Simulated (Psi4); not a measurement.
# doublet [AlF3]+: levels of theory compared

We compute a comparison of 3 runs (UB2PLYP/6-311+G**, UCAM-B3LYP/6-311+G**, UM06-2X/6-311+G**) of doublet [AlF3]+. 

Program for the calculation: Psi4 1.11.

1 further run of the same task is left out (set aside as unsound or not needed).

### Step 1. The system as given

The species is [AlF3]+ (4 atoms), meant as a doublet with charge +1. SMILES of the parent species: `[F][Al]([F])[F]`. Geometry: a GFN2-xTB relaxation, a rough one for these elements and not checked as a minimum. That shape belongs to the parent species and isn't relaxed for this state.

Bond lengths: Al1–F2 1.631 Å, Al1–F3 1.631 Å, Al1–F4 1.631 Å. Angles: F2–Al1–F3 120.0°, F2–Al1–F4 120.0°, F3–Al1–F4 120.0°.

### Step 2. A single-point energy at UB2PLYP/6-311+G(d,p) (density fitting for correlation) (run 1)

File calc.py:

```python
import psi4

psi4.set_memory('1600 MB')
psi4.set_num_threads(1)
psi4.set_output_file('alf3.out', False)

molecule = psi4.geometry("""
1 2
Al    -0.000200    -0.000290    -0.001260
F      1.630840    -0.027090     0.013490
F     -0.791540     1.425990    -0.016640
F     -0.839100    -1.398610     0.004400
units angstrom
symmetry c1
no_reorient
no_com
""")

psi4.set_options({
    'basis': '6-311+G**',
    'reference': 'uks',
    'puream': True,
    'e_convergence': 1e-09,
    'd_convergence': 1e-08,
    'scf_type': 'pk',
    'dft_radial_points': 99,
    'dft_spherical_points': 590,
    'num_frozen_docc': 8,
    'maxiter': 200,
})

e_tot, wfn = psi4.energy('B2PLYP', return_wfn=True)
print(f'total energy {e_tot:.8f} hartree = {e_tot * 27.211386:.5f} eV')
```

Launch:

```sh
$ python calc.py
```

alf3.out:

```text
[...]
  Running in c1 symmetry.
[...]
  Nuclear repulsion =  159.395255335653587
[...]
  Multiplicity = 2
[...]
  Nalpha       = 20
  Nbeta        = 19
[...]
    Number of basis functions: 96
[...]
   @UKS iter   1:  -541.12738754457712   -4.87312e-01   4.71337e-03 ADIIS/DIIS
[...]
   @UKS iter  18:  -541.19605199787520   -1.90994e-10   9.22207e-09 DIIS
[...]
   @S^2 Observed:                7.738469614E-01
[...]
  @UKS Final Energy:  -541.19605199787520
   => Energetics <=
    Nuclear Repulsion Energy =            159.3952553356535873
    One-Electron Energy =               -1061.1047804753418404
    Two-Electron Energy =                 384.3397217027516604
    DFT Exchange-Correlation Energy =     -23.8262485609385450
    Empirical Dispersion Energy =           0.0000000000000000
    VV10 Nonlocal Energy =                  0.0000000000000000
    Total Energy =                       -541.1960519978750881
[...]
 Multipole Moments:
 ------------------------------------------------------------------------------------
     Multipole            Electronic (a.u.)      Nuclear  (a.u.)        Total (a.u.)
 ------------------------------------------------------------------------------------
 L = 1.  Multiply by 2.5417464519 to convert [e a0] to [Debye]
 Dipole X            :          0.0242107           -0.0015118            0.0226989
 Dipole Y            :          0.0288655           -0.0021921            0.0266734
 Dipole Z            :          0.0041992           -0.0096943           -0.0054951
 Magnitude           :                                                    0.0354529
[...]
```

The script printed:

```text
total energy -541.42995760 hartree = -14733.05957 eV
```

Run time: 20 s. Hardware: 1 thread of Intel Xeon Platinum 8259CL at 2.50GHz (Skylake/Cascade Lake), shared host; peak memory 0.82 GiB.

### Step 3. A single-point energy at UCAM-B3LYP/6-311+G(d,p) (run 2)

File calc.inp:

```
memory 1600 mb

molecule geom {
  1 2
  Al    -0.00037795    -0.00054802    -0.00238105
  F      3.08184095    -0.05119268     0.02549241
  F     -1.49579382     2.69473056    -0.03144504
  F     -1.58566919    -2.64298986     0.00831479
  units bohr
  symmetry c1
}

set {
  basis                6-311+G**
  reference            uks
  puream               true
  e_convergence        1e-09
  d_convergence        1e-08
  scf_type             pk
  dft_radial_points    99
  dft_spherical_points 590
  maxiter              200
}

energy('cam-b3lyp')
```

Launch:

```sh
$ psi4 -n 1 calc.inp calc.out
```

calc.out:

```text
[...]
  Running in c1 symmetry.
[...]
  Nuclear repulsion =  159.395255317177174
[...]
  Multiplicity = 2
[...]
  Nalpha       = 20
  Nbeta        = 19
[...]
    Number of basis functions: 96
[...]
   @UKS iter   1:  -541.59854102745567   -4.17080e-01   5.21668e-03 ADIIS/DIIS
[...]
   @UKS iter  14:  -541.67436555788981   -6.13909e-12   9.11625e-09 DIIS
[...]
   @S^2 Observed:                7.602172845E-01
[...]
  @UKS Final Energy:  -541.67436555788981
   => Energetics <=
    Nuclear Repulsion Energy =            159.3952553171771740
    One-Electron Energy =               -1061.0992406343393668
    Two-Electron Energy =                 397.4798575098282640
    DFT Exchange-Correlation Energy =     -37.4502377505559423
    Empirical Dispersion Energy =           0.0000000000000000
    VV10 Nonlocal Energy =                  0.0000000000000000
    Total Energy =                       -541.6743655578898142
[...]
 Multipole Moments:
 ------------------------------------------------------------------------------------
     Multipole            Electronic (a.u.)      Nuclear  (a.u.)        Total (a.u.)
 ------------------------------------------------------------------------------------
 L = 1.  Multiply by 2.5417464519 to convert [e a0] to [Debye]
 Dipole X            :          0.0015598           -0.0000746            0.0014852
 Dipole Y            :          0.0016655           -0.0001082            0.0015573
 Dipole Z            :         -0.0045537           -0.0004692           -0.0050229
 Magnitude           :                                                    0.0054645
[...]
```

It took 24 s on 1 thread of Intel Xeon Platinum 8259CL at 2.50GHz (Skylake/Cascade Lake), shared host; peak memory 0.9 GiB.

### Step 4. A single-point energy at UM06-2X/6-311+G(d,p) (run 3)

File calc.py:

```python
import psi4

psi4.set_memory('1600 MB')
psi4.set_num_threads(1)
psi4.set_output_file('psi4.out', False)

geom = psi4.geometry("""
1 2
Al    -0.000200    -0.000290    -0.001260
F      1.630840    -0.027090     0.013490
F     -0.791540     1.425990    -0.016640
F     -0.839100    -1.398610     0.004400
units angstrom
symmetry c1
""")

options = {'reference': 'uks', 'puream': True, 'e_convergence': 1e-09, 'd_convergence': 1e-08, 'scf_type': 'pk', 'dft_radial_points': 99, 'dft_spherical_points': 590, 'maxiter': 200}
psi4.set_options(options)

E = psi4.energy("m06-2x/6-311+G**", molecule=geom)
print(f'm06-2x/6-311+G** energy: {E:.10f} Eh')
```

Launch:

```sh
$ python calc.py
```

psi4.out:

```text
[...]
  Running in c1 symmetry.
[...]
  Nuclear repulsion =  159.395255335653616
[...]
  Multiplicity = 2
[...]
  Nalpha       = 20
  Nbeta        = 19
[...]
    Number of basis functions: 96
[...]
   @UKS iter   1:  -541.53198025546317   -4.57694e-01   4.53415e-03 DIIS/ADIIS
[...]
   @UKS iter  14:  -541.59779952957388   -1.86446e-11   7.05958e-09 DIIS
[...]
   @S^2 Observed:                7.669835854E-01
[...]
  @UKS Final Energy:  -541.59779952957388
   => Energetics <=
    Nuclear Repulsion Energy =            159.3952553356536157
    One-Electron Energy =               -1061.0347342523091356
    Two-Electron Energy =                 383.7773611331912775
    DFT Exchange-Correlation Energy =     -23.7356817461095666
    Empirical Dispersion Energy =           0.0000000000000000
    VV10 Nonlocal Energy =                  0.0000000000000000
    Total Energy =                       -541.5977995295738765
[...]
 Multipole Moments:
 ------------------------------------------------------------------------------------
     Multipole            Electronic (a.u.)      Nuclear  (a.u.)        Total (a.u.)
 ------------------------------------------------------------------------------------
 L = 1.  Multiply by 2.5417464519 to convert [e a0] to [Debye]
 Dipole X            :          0.0034144           -0.0000746            0.0033398
 Dipole Y            :          0.0032978           -0.0001082            0.0031896
 Dipole Z            :         -0.0046517           -0.0004692           -0.0051209
 Magnitude           :                                                    0.0068958
[...]
```

On the terminal:

```text
m06-2x/6-311+G** energy: -541.5977995296 Eh
```

Wall time 38 s (1 thread of Intel Xeon Platinum 8259CL at 2.50GHz (Skylake/Cascade Lake), shared host); peak memory 0.75 GiB.

### Step 5. The series

```
run                                                level  fitting correlation  frozen core orbitals  energy (Eh)  HOMO energy (eV)  LUMO energy (eV)   ⟨S²⟩  wall time
  1  UB2PLYP/6-311+G** (density fitting for correlation)      density fitting                     8  -541.429958            -20.05            -16.25  0.774       20 s
  2                                 UCAM-B3LYP/6-311+G**                    –                     0  -541.674366            -20.70            -16.48  0.760       24 s
  3                                    UM06-2X/6-311+G**                    –                     0  -541.597800            -20.59            -16.80  0.767       38 s
```

### Step 6. What came out

| quantity | value |
| --- | --- |
| run 3: total energy | -541.59780 Eh |
| run 3: HOMO energy (highest over α and β) | -20.59 eV |
| run 3: LUMO energy (lowest over α and β) | -16.80 eV |
| run 3: ⟨S²⟩ | 0.767 |

In words: Totals of different functionals can't be ranked against each other. All runs together took 82 s, the longest 38 s.
